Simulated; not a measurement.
# NaSr: properties of a relaxed candidate

Aim: for this structure of NaSr, see how the gap depends on the functional.

Program: an electronic-structure code. Level of theory: DFT PBE, scalar-relativistic, plane waves, PAW, unless a step names another level. These are calculated values, not measurements.

1 further run of the same task is left out (set aside as unsound or not needed).

### Step 1. The structure to begin with

The structure is trigonal, space group R-3m (No. 166). Conventional cell: a = 4.154 Å, b = 4.154 Å, c = 19.513 Å, α = 90.00°, β = 90.00°, γ = 120.00°. Around Na (site symmetry -3m) lie 6 Sr at 4.04 Å and 6 Na at 4.15 Å. Around Sr (site symmetry -3m) lie 6 Na at 4.04 Å and 6 Sr at 4.15 Å.

Structure file:

```
CELL_PARAMETERS angstrom
2.07697 1.19914 6.50446
-2.07697 1.19914 6.50446
0.00000 -2.39828 6.50446
ATOMIC_POSITIONS crystal
Na 0.00000 0.00000 0.00000
Sr 0.50000 0.50000 0.50000
```

It is the end of an earlier relaxation with the same method, from a generated guess; it is a trial structure. At a tolerance of 0.05 Å it has space group R-3m (No. 166); it has 48.60 Å³/atom, an uncorrected energy of +0.07 eV/atom over the elements and, on its mesh, gap none (metal).

### Step 2. The same geometry with PBEsol

input.yaml

```yaml
crystal:
  lattice:
    - [2.0769748847, 1.1991420088, 6.5044597]
    - [-2.0769748847, 1.1991420088, 6.5044597]
    - [0.0, -2.3982840176, 6.5044597]
  atoms:
    - { symbol: Na, position: [0.0, 0.0, 0.0] }
    - { symbol: Sr, position: [0.5, 0.5, 0.5] }
basis:
  ecutwfc: 420
kpoints:
  mp_grid: { grid: [18, 18, 18] }
  band_path:
    path:
      - [[0.0, 0.0, 0.0], [0.5, 0.5, 0.5], [0.81067502, 0.18932498, 0.5]]
      - [[0.5, -0.18932498, 0.18932498], [0.5, 0.0, 0.0], [0.0, 0.0, 0.0], [0.34466249, -0.34466249, 0.0]]
      - [[0.65533751, 0.0, 0.34466249], [0.5, 0.0, 0.5], [0.0, 0.0, 0.0]]
    npoints: 14
hamiltonian:
  xc: pbesol
scf:
  occupations: { method: gaussian, width: 0.1 }
  n_extra_bands: 6
output:
  forces: true
  stress: true
  eigenvalues: true
  populations: true
  dos: { projected: true, de: 0.02, nscf_kmesh: { grid: [22, 22, 22] } }
  bader: true
  write_density: true
  write_potential: true
  elf: true
  volumetric_format: npy
```

Launch:

```sh
$ dft run input.yaml --threads 1 --pin off --max-ram 3072MiB --backend cpu --events-out ev --progress --plain --runs-dir out
```

What it wrote:

```text
Warning: RAYON_NUM_THREADS=1 ignored (pool sized by the plan → 1); use --threads N
basis.fft_grid_basis auto: the FFT boxes are laid along the combinations [[1, -1, 0], [0, 1, 0], [0, -1, 1]] of the cell's own vectors, 4.154, 6.933 and 4.154 Å long. The dense box has 30×48×30 points. Along the cell's own vectors, as sized, it would have 48×48×48, 2.56 times as many. Of the 12 symmetry operations that the crystal satisfies within crystal.symmetry.tolerance (time reversal apart; of a slab, those that keep its plane) the dense box along the cell's own vectors carries 12, and the one as laid loses 8 of those. basis.fft_grid_basis: typed keeps the cell's own vectors: state it where this run's energies or levels are differenced outside the engine with another run's, or held beside a run that keeps those vectors. Those combinations have planes normal to reciprocal vector 3, as the cell's own vectors have. Each planar average written beside output.write_density, output.write_potential has a row for each plane of the box: 30. The volumetric files lie along those combinations, not along the cell's own vectors: a cube or XSF file states them, and fields.json those of NumPy files.
scf.n_extra_bands = 6 over 10 filled bands (N_el = 19.0): the run solves 16 bands
Engine: dft, aarch64-unknown-linux-gnu
Pseudopotentials: kind: paw
Pseudopotential: Na, paw, valence charge 9, recommended cutoff 420 eV (normal), Na.paw
Pseudopotential: Sr, paw, valence charge 10, recommended cutoff 420 eV (normal), Sr.paw
Functional definition: PBEsol
  exchange = pbesol_x
  correlation = pbesol_c
Crystal: 2 atoms, lattice volume = 97.200 Å³
Basis set: ecut = 420 eV, 1887 PW (Γ), FFT grids on a1−a2, a2, −a2+a3, exchange–correlation on 60×96×60 points (8 copies of the dense FFT grid, shifted against one another)
Bands: 16, of which v1, the nominal top of the filled ones, is band 10 counted from 1 (9 counted from 0)
Symmetry: 12 space group operations
Space group: R-3m (ITA 166), of the structure as read, at distance tolerance 4.6e-5 Å
k-points: 580 of 5832
Non-local potential: Na, projectors of the file, l = 0: 3, l = 1: 2, l = 2: 1
Non-local potential: Sr, projectors of the file, l = 0: 3, l = 1: 2, l = 2: 2
PAW form: soft (Blöchl's): semilocal exchange-correlation on the pseudo side does not see the compensation charge
PAW frozen core: Na, regenerated for the run's functional, and the local potential with it (the file was generated under x = pbe(κ = 0.804, μ = 0.2195149727645171), c = pbe(β = 0.06672455060314922))
PAW frozen core: Sr, regenerated for the run's functional, and the local potential with it (the file was generated under x = pbe(κ = 0.804, μ = 0.2195149727645171), c = pbe(β = 0.06672455060314922))
PAW one-centre angular grid: Na, 110 points (default); XC on 64 Gauss nodes
PAW one-centre angular grid: Sr, 110 points (default); XC on 64 Gauss nodes
Initial density: superposition of atomic densities (neutral atoms: chi_scale 0, normalization atom), corrected by the library's trained network
Initial wavefunctions: pseudopotential atomic-orbital guess
Functional: x = pbesol(κ = 0.804, μ = 0.12345679012345678), c = pbesol(β = 0.046)
SCF iter   1: F=—  HF=-4967.929234 eV  |F-HF|=—  |Δ(HF+E_count)|=         —  Δρ=1.63e-3  dr2=2.42e-3  ethr=1.77e-3  ⟨swp⟩=8.1  Hψ=63688  notcnv=0
preconditioner: auto → Kerker (q_TF=auto, 2.078 Å⁻¹)  [metal: Δε(μ)=0.003 eV  Ē_g=3.792 eV  σ=0.100 eV  W_gap=0.02  n_scr=16 (ndim 8)  ℏωp=6.5 eV  f_vac=0.000  D(μ)=1.75/eV (n_scr^D=8)]
SCF iter   2: F=—  HF=-4967.929575 eV  |F-HF|=—  |Δ(HF+E_count)|=   3.41e-4  Δρ=8.64e-4  dr2=1.28e-3  ethr=1.27e-5  ⟨swp⟩=2.9  Hψ=19890  notcnv=0  defer=1
SCF iter   3: F=—  HF=-4967.929598 eV  |F-HF|=—  |Δ(HF+E_count)|=   2.29e-5  Δρ=2.85e-4  dr2=1.55e-4  ethr=6.73e-6  ⟨swp⟩=1.0  Hψ=8594  notcnv=0  defer=1
SCF iter   4: F=—  HF=-4967.929605 eV  |F-HF|=—  |Δ(HF+E_count)|=   7.15e-6  Δρ=8.86e-5  dr2=1.01e-5  ethr=8.16e-7  ⟨swp⟩=1.1  Hψ=8834  notcnv=0  defer=1
SCF iter   5: F=—  HF=-4967.929604 eV  |F-HF|=—  |Δ(HF+E_count)|=   1.58e-6  Δρ=4.32e-5  dr2=3.00e-6  ethr=5.31e-8  ⟨swp⟩=2.0  Hψ=11581  notcnv=0  defer=1
SCF iter   6: F=—  HF=-4967.929603 eV  |F-HF|=—  |Δ(HF+E_count)|=   6.64e-7  Δρ=1.01e-5  dr2=4.60e-7  ethr=1.58e-8  ⟨swp⟩=2.0  Hψ=11389  notcnv=0  defer=1
SCF iter   7: F=-4967.929603 eV  HF=-4967.929603 eV  |F-HF|=2.03e-8  |Δ(HF+E_count)|=   1.05e-7  Δρ=2.90e-6  dr2=2.74e-8  ethr=5.26e-10  ⟨swp⟩=14.1  Hψ=63798  notcnv=0
SCF 1 converged in 7 iterations: F = -4967.929603 eV  dr2 = 2.74e-8
  Residual-converged pass: ⟨swp⟩=1.0  Hψ=11627  notcnv=0  max |occ|·‖R‖ = 7.1e-9 eV (tolerance 1.0e-8 eV)  dr2=2.74e-8  dr2_onsite=3.32e-10  max |Δocc| = 1.9e-10
NSCF: frozen V_eff on 101 k-points
NSCF: frozen V_eff on 1024 k-points
SCF converged after 7 iterations
Free energy (F): -4967.929603 eV
Harris-Foulkes:  -4967.929603 eV  (|F-HF|=2.03e-8)
Internal energy: -4967.920918 eV  (E = F + TS)
E sigma→0 (E₀):  -4967.925261 eV
Entropy (-TS):   -0.008685 eV (-4.342 meV/atom)
Fermi energy:    3.324364 eV
--- Per-component energies (eV) ---
  E_band       = -378.521528
  E_kinetic    = 361.258696
  E_local      = -2258.170653  (includes V_loc(G=0)·N_el)
  E_nonlocal   = 320.204793
  E_hartree    = 742.920203
  E_xc         = -206.788425
  E_vxc        = -206.819988  (∫ρ·V_xc dr)
  E_paw        = -2898.044455  (= ΣΔE_a)
  E_vpaw       = -80.833839  (= ΣTr[D̂ρ^β])
  E_aug_tail   = -0.000021  (compensation charges beyond the density's cutoff)
  E_ewald      = -1029.490096
  E_core_change = 0.189041  (= ΣΔE_core)
  E_smearing   = -0.008685  (= −TS)
  E_closure    = -0.000000  (closes the sum)
  Σ components = -4967.929603   (vs F -4967.929603, Δ=0.00e0)
--- Forces (eV/Å), atoms counted from 1 ---
  atom   1  Na     0.00000000     0.00000000     0.00000000
  atom   2  Sr     0.00000000     0.00000000    -0.00000000
  max |Σ_I F_I| component: 8.41e-29 eV/Å
--- Stress (GPa, compression-positive) ---
       -0.439101       0.000000      -0.000000
        0.000000      -0.439101      -0.000000
        0.000000      -0.000000      -0.258125
  P = ⅓ Tr σ = -0.3788 GPa (-3.788 kbar)
--- Band table (eV; the first three rows and the last of 580) ---
  k-point 0: bands = ["-49.2172", "-33.3416", "-21.3053", "-21.2952", "-21.2952", "-15.3619", "-15.2306", "-15.2306", "-0.0825", "2.9517", "3.7647", "5.7635", "5.7635", "7.1898", "7.1898", "7.9165"]
  k-point 1: bands = ["-49.2172", "-33.3412", "-21.3052", "-21.2954", "-21.2952", "-15.3611", "-15.2367", "-15.2320", "-0.0366", "2.9839", "3.7776", "5.6789", "5.8088", "7.1604", "7.1672", "7.9222"]
  k-point 2: bands = ["-49.2172", "-33.3401", "-21.3051", "-21.2962", "-21.2954", "-15.3587", "-15.2543", "-15.2361", "0.0998", "3.0744", "3.8207", "5.4565", "5.9435", "7.0786", "7.0925", "7.9411"]
  k-point 579: bands = ["-49.2172", "-33.3416", "-21.3052", "-21.2952", "-21.2952", "-15.3630", "-15.2306", "-15.2306", "0.5507", "1.3430", "4.8322", "5.7592", "5.7592", "7.2552", "7.2552", "8.1729"]
--- Löwdin populations: 2 sites ---
  site symbol       q [e]
     0     Na      9.2136
     1     Sr      9.4157
  spilling = 0.019511 (of n_electrons = 19.000000)
--- Bader charges: 2 sites ---
  site symbol  charge [e]  shift [e]
     0     Na      0.3709     0.0000
     1     Sr     -0.3709     0.0000
  estimated error of the sums over rays = 9.6e-5 e
```

It took 1.9 min on 1 thread of Arm Neoverse V1, shared host; peak memory 1.2 GiB.

Site by site:

| atom | Löwdin electrons | Bader charge (e) | Bader volume (Å³) |
| --- | --- | --- | --- |
| Na1 | 9.21 | +0.37 | 26.2 |
| Sr2 | 9.42 | -0.37 | 71.0 |

The Löwdin counts miss 0.37 of the 19 electrons, which the atomic orbitals do not span, so they are no charges.

From bands.tsv, the levels nearest the Fermi level at the path's corners, in eV from the Fermi level:

| point | band 9 | band 10 | band 11 | band 12 | band 13 | band 14 |
| --- | --- | --- | --- | --- | --- | --- |
| Γ | -3.41 | -0.37 | 0.44 | 2.44 | 2.44 | 3.87 |
| T | -2.77 | -1.98 | 1.51 | 2.44 | 2.44 | 3.93 |
| H2 | 0.26 | 0.39 | 0.49 | 0.90 | 1.67 | 2.52 |
| H0 | 0.26 | 0.39 | 0.49 | 0.90 | 1.67 | 2.52 |
| L | -0.75 | -0.01 | 0.29 | 1.41 | 2.48 | 3.08 |
| Γ | -3.41 | -0.37 | 0.44 | 2.44 | 2.44 | 3.87 |
| S0 | 0.24 | 0.39 | 0.57 | 1.10 | 1.38 | 2.62 |
| S2 | 0.24 | 0.39 | 0.57 | 1.10 | 1.38 | 2.62 |
| F | -0.63 | 0.08 | 0.25 | 1.34 | 1.82 | 3.27 |
| Γ | -3.41 | -0.37 | 0.44 | 2.44 | 2.44 | 3.87 |

Counts of states by energy window (eV from the Fermi level), total and by projection:

```csv
from,to,total,Na 3s,Sr 5s
-3,-2,0.52,0.15,0.35
-2,-1,0.92,0.41,0.45
-1,0,1.47,0.59,0.55
0,1,2.54,0.34,0.14
1,2,2.78,0.03,0.12
2,3,2.28,0.10,0.05
3,4,2.56,0.05,0.03
```

The solved bands begin to run out at 4.3 eV, so nothing above is shown.

A further 16 or so states lie below the table's range.

Axes a, b and c in the maps are those of this run's conventional cell (a, b, c = 4.154, 4.154, 19.513 Å).

Density in a lattice plane of the grid's cell (edges 4.15 and 19.51 Å, at 0.000 of the third edge), which holds Na and Sr.

Ten even steps from '0' (0.02 e/Å³) to '9' (20.70 e/Å³):
```
000000
000000
000000
000000
000000
000000
000000
000000
000000
000000
000000
000000
000000
000000
000000
000000
000000
000000
000000
900000
```
Columns run along the first of these edges and rows up along the second, over one cell in 6 and 20 even steps from the bottom left corner. Atoms in the plane (fractional): Na at (0.00, 0.00), Sr at (1.00, 0.50).

ELF in the same plane.

Ten even steps from ' ' (0.02) to '@' (0.85):
```
    --++--  
##**::  ::**
**--  ::  --
++--  ..  --
======--====
====..  ..==
++==      ==
..::======::
%%==..++..==
  @@..--..@@
%%==..++..==
..::======::
++==      ==
====..  ..==
======--====
++--  ..  --
**--  ::  --
##**::  ::**
    --++--  
..++  ++  ++
```
Columns run along the first of these edges and rows up along the second, over one cell in 6 and 20 even steps from the bottom left corner. Atoms in the plane (fractional): Na at (0.00, 0.00), Sr at (1.00, 0.50).

Both are smooth fields of the valence electrons: close to the nuclei they are not physical.

Maxima of ELF outside the ion cores: 0.65 between the atoms, 2.2 Å from Na.

### Step 3. The same system, input altered

input.yaml

```yaml
crystal:
  lattice:
    - [1.09908734, 0.63455837, 3.44201047]
    - [-1.09908734, 0.63455837, 3.44201047]
    - [0.0, -1.26911674, 3.44201047]
  atoms:
    - { symbol: Na, position: [0.0, 0.0, 0.0] }
    - { symbol: Sr, position: [0.5, 0.5, 0.5] }
basis:
  ecutwfc: 420
kpoints:
  mp_grid: { grid: [18, 18, 18] }
hamiltonian:
  xc: pbesol
scf:
  occupations: { method: gaussian, width: 0.1 }
  max_iter: 60
output:
  forces: true
  eigenvalues: true
  stress: true
```

Launch:

```sh
$ dft run input.yaml --threads 1 --pin off --max-ram 3072MiB --backend cpu --events-out ev --progress --plain --runs-dir out
```

What it wrote:

```text
Warning: RAYON_NUM_THREADS=1 ignored (pool sized by the plan → 1); use --threads N
basis.fft_grid_basis auto: the FFT boxes are laid along the combinations [[1, 0, -1], [0, 1, -1], [0, 0, 1]] of the cell's own vectors, 2.198, 2.198 and 3.669 Å long. The dense box has 15×15×25 points. Along the cell's own vectors, as sized, it would have 25×25×25, 2.78 times as many. Of the 12 symmetry operations that the crystal satisfies within crystal.symmetry.tolerance (time reversal apart; of a slab, those that keep its plane) the dense box along the cell's own vectors carries 12, and the one as laid loses 8 of those. basis.fft_grid_basis: typed keeps the cell's own vectors: state it where this run's energies or levels are differenced outside the engine with another run's, or held beside a run that keeps those vectors.
[... 7 set-up lines as earlier in the session ...]
Crystal: 2 atoms, lattice volume = 14.403 Å³
Basis set: ecut = 420 eV, 275 PW (Γ), FFT grids on a1−a3, a2−a3, a3, exchange–correlation on 30×30×50 points (8 copies of the dense FFT grid, shifted against one another)
Bands: 14, of which v1, the nominal top of the filled ones, is band 10 counted from 1 (9 counted from 0)
[... 1 set-up line as earlier in the session ...]
Space group: R-3m (ITA 166), of the structure as read, at distance tolerance 2.4e-5 Å
k-points: 580 of 5832
[... 10 set-up lines as earlier in the session ...]
SCF iter   1: F=—  HF=-4947.708200 eV  |F-HF|=—  |Δ(HF+E_count)|=         —  Δρ=1.45e-1  dr2=6.19e0  ethr=1.77e-3  ⟨swp⟩=7.0  Hψ=58654  notcnv=0
preconditioner: auto → none  [metal: Δε(μ)=0.002 eV  Ē_g=27.136 eV  σ=0.100 eV  W_gap=0.01  n_scr=2 (ndim 8)  ℏωp=38.8 eV  f_vac=0.000  D(μ)=0.73/eV (n_scr^D=2)  sad-step TF]
SCF iter   2: F=—  HF=-4946.218105 eV  |F-HF|=—  |Δ(HF+E_count)|=    1.49e0  Δρ=7.86e-2  dr2=2.22e0  ethr=1.77e-3  ⟨swp⟩=3.0  Hψ=22858  notcnv=0  defer=184
SCF iter   3: F=—  HF=-4945.498130 eV  |F-HF|=—  |Δ(HF+E_count)|=   7.20e-1  Δρ=2.86e-2  dr2=2.04e-1  ethr=1.77e-3  ⟨swp⟩=4.7  Hψ=23982  notcnv=0  defer=188
SCF iter   4: F=—  HF=-4945.434028 eV  |F-HF|=—  |Δ(HF+E_count)|=   6.41e-2  Δρ=5.87e-3  dr2=5.34e-3  ethr=1.07e-3  ⟨swp⟩=2.7  Hψ=13859  notcnv=0  defer=212
SCF iter   5: F=—  HF=-4945.432520 eV  |F-HF|=—  |Δ(HF+E_count)|=   1.51e-3  Δρ=5.80e-4  dr2=1.58e-5  ethr=2.81e-5  ⟨swp⟩=2.4  Hψ=12226  notcnv=0  defer=208
SCF iter   6: F=—  HF=-4945.432524 eV  |F-HF|=—  |Δ(HF+E_count)|=   4.32e-6  Δρ=7.37e-5  dr2=4.94e-7  ethr=8.33e-8  ⟨swp⟩=2.1  Hψ=13172  notcnv=0  defer=207
SCF iter   7: F=-4945.432524 eV  HF=-4945.432524 eV  |F-HF|=7.01e-9  |Δ(HF+E_count)|=   1.73e-7  Δρ=1.32e-5  dr2=1.33e-8  ethr=5.26e-10  ⟨swp⟩=9.6  Hψ=47977  notcnv=0
SCF 1 converged in 7 iterations: F = -4945.432524 eV  dr2 = 1.33e-8
SCF converged after 7 iterations
Free energy (F): -4945.432524 eV
Harris-Foulkes:  -4945.432524 eV  (|F-HF|=7.01e-9)
Internal energy: -4945.429585 eV  (E = F + TS)
E sigma→0 (E₀):  -4945.431055 eV
Entropy (-TS):   -0.002939 eV (-1.470 meV/atom)
Fermi energy:    32.346818 eV
--- Per-component energies (eV) ---
  E_band       = 116.554692
  E_kinetic    = 439.671649
  E_local      = -937.703949  (includes V_loc(G=0)·N_el)
  E_nonlocal   = 325.080498
  E_hartree    = 304.106538
  E_xc         = -233.538236
  E_vxc        = -242.809050  (∫ρ·V_xc dr)
  E_paw        = -2897.779982  (= ΣΔE_a)
  E_vpaw       = -75.898012  (= ΣTr[D̂ρ^β])
  E_aug_tail   = -0.000040  (compensation charges beyond the density's cutoff)
  E_ewald      = -1945.455105
  E_core_change = 0.189041  (= ΣΔE_core)
  E_smearing   = -0.002939  (= −TS)
  E_closure    = 0.000000  (closes the sum)
  Σ components = -4945.432524   (vs F -4945.432524, Δ=0.00e0)
--- Forces (eV/Å), atoms counted from 1 ---
  atom   1  Na    -0.00000000     0.00000000     0.00000000
  atom   2  Sr    -0.00000000     0.00000000     0.00000000
  max |Σ_I F_I| component: 1.05e-30 eV/Å
--- Stress (GPa, compression-positive) ---
      513.454966       0.000000       0.000000
        0.000000     513.454966       0.000000
        0.000000       0.000000     453.642863
  P = ⅓ Tr σ = 493.5176 GPa (4935.176 kbar)
--- Band table (eV; the first three rows and the last of 580) ---
  k-point 0: bands = ["-25.9801", "-9.7043", "0.3330", "3.5393", "3.5393", "11.8516", "21.2548", "21.2548", "26.1515", "36.6021", "36.6021", "37.8435", "44.3741", "44.3741"]
  k-point 1: bands = ["-25.9591", "-9.6044", "0.3862", "3.4631", "3.5240", "11.8726", "20.5387", "21.0418", "26.3570", "35.9729", "37.0397", "38.4165", "42.3698", "44.2144"]
  k-point 2: bands = ["-25.8984", "-9.3064", "0.5407", "3.2471", "3.4800", "11.9373", "18.7294", "20.4757", "26.8942", "34.5973", "38.2786", "39.7715", "40.0191", "43.7926"]
  k-point 579: bands = ["-25.9234", "-10.3911", "2.7504", "3.5424", "3.5424", "8.9138", "21.1550", "21.1550", "32.7629", "33.3430", "36.9182", "36.9182", "40.5647", "45.4247"]
```

Run time: 9.3 s. Hardware: 1 thread of Arm Neoverse V1, shared host; peak memory 0.37 GiB.

### Step 4. Can this result be trusted?

This run ends as converged. It gives a pressure of 494 GPa, far from the sound run.

The structure is shrunk by the factor 0.529 between bohr and ångström. The shortest distance in the input is 2.14 Å, between atoms 1 (Na) and 2 (Sr).

Fix: give the lengths in the unit that the input reads.

| run | ending | energy change | pressure (GPa) | gap (eV) | force (eV/Å) | cycles | time |
| --- | --- | --- | --- | --- | --- | --- | --- |
| step 2 | converged | 0 | -0.4 | 0.00 | 0.00 | 7 | 1.9 min |
| altered | converged | +11.25 eV/atom | 493.5 | 0.00 | 0.00 | 7 | 9.3 s |

Changing the structure moves the energy by +11.25 eV/atom, and the pressure goes from -0.4 to 493.5 GPa.

### Step 5. Comparison of the levels of theory

```csv
level,gap (eV),pressure (GPa),CPU time,against the first
PBE,0.00,0.0,2.1 min,× 1
PBEsol,0.00,-0.4,1.9 min,× 0.9
```

All at the geometry relaxed with the first.

### Step 6. Summary of results

| quantity | value |
| --- | --- |
| gap (PBEsol) | none (metal) |
| states at the Fermi level (PBEsol) | 1.80 per eV per cell |
| Bader charges (PBEsol) | Na +0.37, Sr -0.37 e |

In words: All levels find a metal.
